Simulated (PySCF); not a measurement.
**C2H4FI (SMILES CC(F)I): levels of theory compared**

Wanted: a comparison of 3 runs (HF/STO-3G, MP2/def2-TZVP, CCSD(T)/3-21G) of C2H4FI. Input form: a Python script.

Program for the calculation: PySCF 2.14.0.

## Step 1: The molecule

C2H4FI has 8 atoms, charge 0, and is taken as a singlet. As SMILES, `CC(F)I`. The coordinates come from a PBE0-D4/def2-TZVP relaxation.

Bond lengths: C1–C2 1.498 Å, C2–F3 1.361 Å, C2–I4 2.166 Å, C1–H5 1.090 Å, C1–H6 1.090 Å, C1–H7 1.094 Å, C2–H8 1.090 Å. Some angles: C1–C2–F3 110.5°, C1–C2–I4 111.4°, F3–C2–I4 108.6°, C1–C2–H8 113.7°, F3–C2–H8 108.3°, I4–C2–H8 104.0°, C2–C1–H5 110.8°, C2–C1–H6 110.4°, C2–C1–H7 108.8°, H5–C1–H6 109.0°.

## Step 2: Energy and forces at HF/STO-3G (run 1)

Input file input.py:

```python
from pyscf import gto, scf

mol = gto.M(
    atom='''
C      0.546131     1.462837     0.057259
C     -0.100533    -1.290494     0.157225
F      1.572252    -2.660545    -1.235503
I     -3.869970    -1.991582    -1.273486
H      0.470542     2.161091    -1.879522
H     -0.766662     2.550752     1.212448
H      2.461746     1.723430     0.790661
H     -0.139840    -2.063581     2.065471
''',
    max_memory=1860,
    verbose=4,
    spin=0,
    unit='bohr',
    basis='sto-3g',
)

myscf = scf.RHF(mol)
myscf.conv_tol = 1e-10
myscf.kernel()
if not myscf.converged:
    myscf = myscf.newton().run(myscf.mo_coeff, myscf.mo_occ)

etot = myscf.e_tot
print('E = %.10f Eh' % etot)
grad = myscf.nuc_grad_method().kernel()
myscf.analyze()
```

Launch:

```bash
$ OMP_NUM_THREADS=1 python input.py
```

Output:

```text
PySCF version 2.14.0

[... 77 lines left out ...]
Nuclear Repulsion Energy =             327.376799504501832
[... 11 lines left out ...]
MO #6   energy= -35.6019883690396  occ= 2
[... 9 lines left out ...]
MO #16  energy= -11.1587851063137  occ= 2
[... 9 lines left out ...]
MO #26  energy= -1.94337224040009  occ= 2
[... 9 lines left out ...]
MO #36  energy= -0.443348708949504 occ= 2
[... 9 lines left out ...]
MO #46  energy= 0.744479559941228  occ= 0
[... 57 lines left out ...]
Dipole moment(X, Y, Z, Debye):  1.19876,  1.16858,  1.28101
```

It took 4.5 s on 1 thread of Intel Xeon at 2.70GHz, shared host; peak memory 0.12 GiB.

## Step 3: Energy and forces at MP2/def2-TZVP (core potential) (run 2)

Input file run.py:

```python
# CC(F)I
from pyscf import gto, scf, mp

system = gto.Mole()
system.atom = '''
C      0.289000     0.774100     0.030300
C     -0.053200    -0.682900     0.083200
F      0.832000    -1.407900    -0.653800
I     -2.047900    -1.053900    -0.673900
H      0.249000     1.143600    -0.994600
H     -0.405700     1.349800     0.641600
H      1.302700     0.912000     0.418400
H     -0.074000    -1.092000     1.093000
'''
system.basis = 'def2-tzvp'
system.max_memory = 1860
system.verbose = 4
system.ecp = {'I': 'def2-svp'}
system.build()

mf = scf.RHF(system)
mf.conv_tol = 1e-10
mf.kernel()
if not mf.converged:
    mf = mf.newton().run(mf.mo_coeff, mf.mo_occ)

pt = mp.MP2(mf, frozen=7).run()
e_final = pt.e_tot
print(f'total energy: {e_final:.8f} hartree')
grad = pt.nuc_grad_method().kernel()
mf.analyze()
```

Launch:

```bash
$ OMP_NUM_THREADS=1 python run.py
```

Output:

```text
PySCF version 2.14.0

[... 111 lines left out ...]
MO #17  energy= -0.742236881313943 occ= 2
[... 29 lines left out ...]
MO #47  energy= 0.55267458956506   occ= 0
[... 29 lines left out ...]
MO #77  energy= 1.60268932759692   occ= 0
[... 29 lines left out ...]
MO #107 energy= 2.87392559644957   occ= 0
[... 29 lines left out ...]
MO #137 energy= 4.26127436237353   occ= 0
[... 29 lines left out ...]
MO #167 energy= 118.703374893769   occ= 0
[... 178 lines left out ...]
Dipole moment(X, Y, Z, Debye):  0.66945,  1.60522,  1.54771
```

It took 2.6 min on 1 thread of Intel Xeon at 2.70GHz, shared host; peak memory 1.8 GiB.

## Step 4: The energy at CCSD(T)/3-21G (run 3)

Input file calc.py:

```python
# CC(F)I
from pyscf import gto, scf, cc

mol = gto.Mole()
mol.atom = '''
C    0.289000   0.774100   0.030300
C   -0.053200  -0.682900   0.083200
F    0.832000  -1.407900  -0.653800
I   -2.047900  -1.053900  -0.673900
H    0.249000   1.143600  -0.994600
H   -0.405700   1.349800   0.641600
H    1.302700   0.912000   0.418400
H   -0.074000  -1.092000   1.093000
'''
mol.charge = 0
mol.verbose = 4
mol.max_memory = 1860
mol.basis = '3-21g'
mol.build()

hf = scf.RHF(mol)
hf.conv_tol = 1e-10
hf.kernel()
if not hf.converged:
    hf = hf.newton().run(hf.mo_coeff, hf.mo_occ)

mycc = cc.CCSD(hf, frozen=21)
mycc.kernel()
e_t = mycc.ccsd_t()
energy = mycc.e_tot + e_t
print('Final energy', energy)
hf.analyze()
```

Launch:

```bash
$ OMP_NUM_THREADS=1 python calc.py
```

Output:

```text
PySCF version 2.14.0

[... 102 lines left out ...]
MO #1   energy= -1169.99757635742  occ= 2
[... 12 lines left out ...]
MO #14  energy= -24.1483104199176  occ= 2
[... 12 lines left out ...]
MO #27  energy= -1.60923049494077  occ= 2
[... 12 lines left out ...]
MO #40  energy= 0.105704239804953  occ= 0
[... 12 lines left out ...]
MO #53  energy= 0.97182473046044   occ= 0
[... 12 lines left out ...]
MO #66  energy= 3.99172250805578   occ= 0
[... 77 lines left out ...]
Dipole moment(X, Y, Z, Debye):  0.49768,  1.76196,  1.74267
```

It took 7.8 s on 1 thread of Intel Xeon at 2.70GHz, shared host; peak memory 0.18 GiB.

## Step 5: The series

```tsv
run	level	core potential	frozen core orbitals	task	energy (Eh)	dipole moment (D) of the reference	HOMO energy (eV)	LUMO energy (eV)	wall time
1	HF/STO-3G	–	–	gradient	-7025.865921	2.11	-7.48	7.56	4.5 s
2	MP2/def2-TZVP (core potential)	def2-svp	7	gradient	-475.313318	2.33	-10.05	2.42	2.6 min
3	CCSD(T)/3-21G	–	21	energy	-7064.193398	2.53	-9.90	2.88	7.8 s
```

## Step 6: What came out

| quantity | value |
| --- | --- |
| run 3: total energy | -7064.19340 Eh |
| run 3: dipole moment (Hartree–Fock density) | 2.53 D |
| run 3: HOMO energy (Hartree–Fock orbitals) | -9.90 eV |
| run 3: LUMO energy (Hartree–Fock orbitals) | 2.88 eV |
| run 3: HOMO–LUMO gap (Hartree–Fock orbitals) | 12.77 eV |
| run 3: correlation energy (21 core orbitals frozen) | -366.3 mEh |
| run 3: (T) correction | -7.80 mEh |
| run 3: T1 diagnostic | 0.008 |

**Reading.** Some runs of one species differ in core potentials or relativity; totals across that change don't compare. In run 1 the basis is minimal, so dipoles, gaps and forces are rough. In runs 1, 3 relativity is left out where basis or elements ask for it. All runs together took 2.8 min, the longest 2.6 min.
